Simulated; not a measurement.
# doublet H2Se+ at 6 levels

Wanted: a comparison of 6 runs (U-r2SCAN0/STO-3G, UB3LYP/STO-3G, UBLYP/STO-3G, UHSE06/STO-3G, UCCSD/STO-3G, UCCSD(T)/STO-3G) of doublet H2Se+. 

The calculation is run with an electronic-structure code.

37 further runs of the same task are left out: 3 that didn't finish, 34 set aside as unsound or not needed.

## Step 1: The system as given

H2Se+ has 3 atoms, charge +1, and is taken as a doublet. As SMILES of the parent species, `[SeH2]`. The coordinates come from a PBE0-D4/def2-TZVP relaxation. That shape belongs to the parent species and isn't relaxed for this state.

Bond lengths: Se1–H2 1.467 Å, Se1–H3 1.467 Å. Angles: H2–Se1–H3 91.2°.

## Step 2: The energy at U-r2SCAN0/STO-3G (run 1)

The input, molecule.yaml:

```yaml
crystal:
  periodic: [false, false, false]
  atoms:
    - {symbol: Se, position_ang: [0.560660, -0.274700, 0.280190]}
    - {symbol: H, position_ang: [0.045430, 1.091880, 0.143880]}
    - {symbol: H, position_ang: [-0.606090, -0.817190, -0.424060]}
basis:
  gaussian: {orbitals: STO-3G}
total_charge: 1
hamiltonian: {xc: {name: r2SCAN0}}
accuracy: high
magnetization: {spin_polarized: true, initial_magnetization: 1}
```

The run is started by

```sh
$ dft run molecule.yaml --threads 1 --pin off --max-ram 3480MiB --events-out events.jsonl --progress --plain --runs-dir runs
```

The log of the run:

```text
Warning: RAYON_NUM_THREADS=1 ignored (pool sized by the plan → 1); use --threads N
Functional definition: r2SCAN0
  name "r2SCAN0"
  parameter a = 0.25
  parameter k0 = 0.174
  parameter k1 = 0.065
  parameter a1 = 4.9479
  exchange = (1 - a)*r2scan_x(k0 = k0, k1 = k1, a1 = a1) + a*exact_x
  correlation = r2scan_c
236 factors; integrals over basis functions are off by at most 1.7e-8 eV
mean field evaluation 1: about -64651.3153 eV, gradient 2.9e0 eV
mean field evaluation 2: about -64651.3907 eV, gradient 1.3e0 eV
mean field evaluation 4: about -64651.4095 eV, gradient 8.1e-2 eV
mean field evaluation 8: about -64651.3922 eV, gradient 9.2e-4 eV
mean field evaluation 16: about -64651.3922 eV, gradient 4.5e-9 eV
mean field -64651.39219707 eV, -2375.8948409546 hartree, gradient 4.5e-9 eV, S^2 0.753368; 0 other end points of the search recorded, 0 dependent functions left out
reference -64651.39219753 eV, -2375.8948409715 hartree; 18, 17 occupied and 2, 3 virtual orbitals, 236 factors
Total energy: -64651.39219753 eV, -2375.8948409715 hartree
```

It took 3.3 s on 1 thread of Arm Neoverse V1, shared host; peak memory 0.17 GiB.

## Step 3: The energy at UB3LYP/STO-3G (run 2)

The input, run.yaml:

```yaml
crystal:
  periodic: [false, false, false]
  atoms:
    - {symbol: Se, position_ang: [0.560660, -0.274700, 0.280190]}
    - {symbol: H, position_ang: [0.045430, 1.091880, 0.143880]}
    - {symbol: H, position_ang: [-0.606090, -0.817190, -0.424060]}
basis:
  gaussian: {orbitals: STO-3G}
total_charge: 1
magnetization: {spin_polarized: true, initial_magnetization: 1}
hamiltonian: {xc: {name: B3LYP}}
accuracy: high
```

The run is started by

```sh
$ dft run run.yaml --threads 1 --pin off --max-ram 3480MiB --events-out events.jsonl --progress --plain --runs-dir runs
```

The log of the run:

```text
Warning: RAYON_NUM_THREADS=1 ignored (pool sized by the plan → 1); use --threads N
Functional definition: B3LYP
  name "B3LYP"
  parameter a0 = 0.2
  parameter ax = 0.72
  parameter ac = 0.81
  exchange = (1 - a0 - ax)*slater_x + ax*b88_x + a0*exact_x
  correlation = (1 - ac)*vwn_rpa_c + ac*lyp_c
236 factors; integrals over basis functions are off by at most 1.7e-8 eV
mean field evaluation 1: about -64647.0567 eV, gradient 2.6e0 eV
mean field evaluation 2: about -64647.1133 eV, gradient 1.5e0 eV
mean field evaluation 4: about -64647.1208 eV, gradient 1.9e-1 eV
mean field evaluation 8: about -64647.1215 eV, gradient 7.7e-5 eV
mean field -64647.12153219 eV, -2375.7378969150 hartree, gradient 2.2e-9 eV, S^2 0.751738; 0 other end points of the search recorded, 0 dependent functions left out
reference -64647.12155470 eV, -2375.7378977424 hartree; 18, 17 occupied and 2, 3 virtual orbitals, 236 factors
Total energy: -64647.12155470 eV, -2375.7378977424 hartree
```

Run time: 1.4 s. Hardware: 1 thread of Arm Neoverse V1, shared host; peak memory 0.1 GiB.

Runs 3 to 5 aren't shown in full; the table further down has their settings and results.

## Step 4: The energy at UCCSD(T)/STO-3G (run 6)

The input, in.yaml:

```yaml
crystal:
  periodic: [false, false, false]
  atoms:
    - {symbol: Se, position_ang: [0.560660, -0.274700, 0.280190]}
    - {symbol: H, position_ang: [0.045430, 1.091880, 0.143880]}
    - {symbol: H, position_ang: [-0.606090, -0.817190, -0.424060]}
basis:
  gaussian:
    orbitals: STO-3G
total_charge: 1
magnetization:
  spin_polarized: true
  initial_magnetization: 1
correlation:
  method: ccsd_t
  frozen_orbitals: {H: 0, Se: 9}
accuracy: high
scf:
  omitted_lower_state_checks: [cluster_reference, increment]
```

The run is started by

```sh
$ dft run in.yaml --threads 1 --pin off --max-ram 3480MiB --events-out events.jsonl --progress --plain --runs-dir runs
```

The log of the run:

```text
Warning: RAYON_NUM_THREADS=1 ignored (pool sized by the plan → 1); use --threads N
[... 11 lines left out ...]
9 core orbitals not correlated: weight in the atoms' cores, before any rotation towards them, 1.000 or more for the frozen orbitals, at most 0.000 for the correlated occupied ones
[... 18 lines left out ...]
Total energy: -64612.60820615 eV, -2374.4695555771 hartree
Checks for a lower state left out: cluster_reference, increment
```

Run time: 0.32 s. Hardware: 1 thread of Arm Neoverse V1, shared host.

## Step 5: The series

```tsv
run	level	frozen core orbitals	energy (Eh)	⟨S²⟩	wall time
1	U-r2SCAN0/STO-3G	–	-2375.894841	0.753	3.3 s
2	UB3LYP/STO-3G	–	-2375.737898	0.752	1.4 s
3	UBLYP/STO-3G	–	-2375.630008	0.751	1.4 s
4	UHSE06/STO-3G	–	-2375.530356	0.752	1.6 s
5	UCCSD/STO-3G	9	-2374.469521	0.758	0.3 s
6	UCCSD(T)/STO-3G	9	-2374.469556	0.758	0.32 s
```

## Step 6: Summary of results

| quantity | value |
| --- | --- |
| run 6: total energy | -2374.46956 Eh |
| run 6: correlation energy (9 core orbitals frozen) | -39.5 mEh |
| run 6: (T) correction | -0.03 mEh |
| run 6: ⟨S²⟩ of the reference determinant | 0.758 |
| run 6: T1 diagnostic | 0.005 |

Totals of different functionals can't be ranked against each other. In runs 1, 2, 3, 4, 5, 6 the basis is minimal, so the values are rough. All runs together took 8.4 s, the longest 3.3 s.
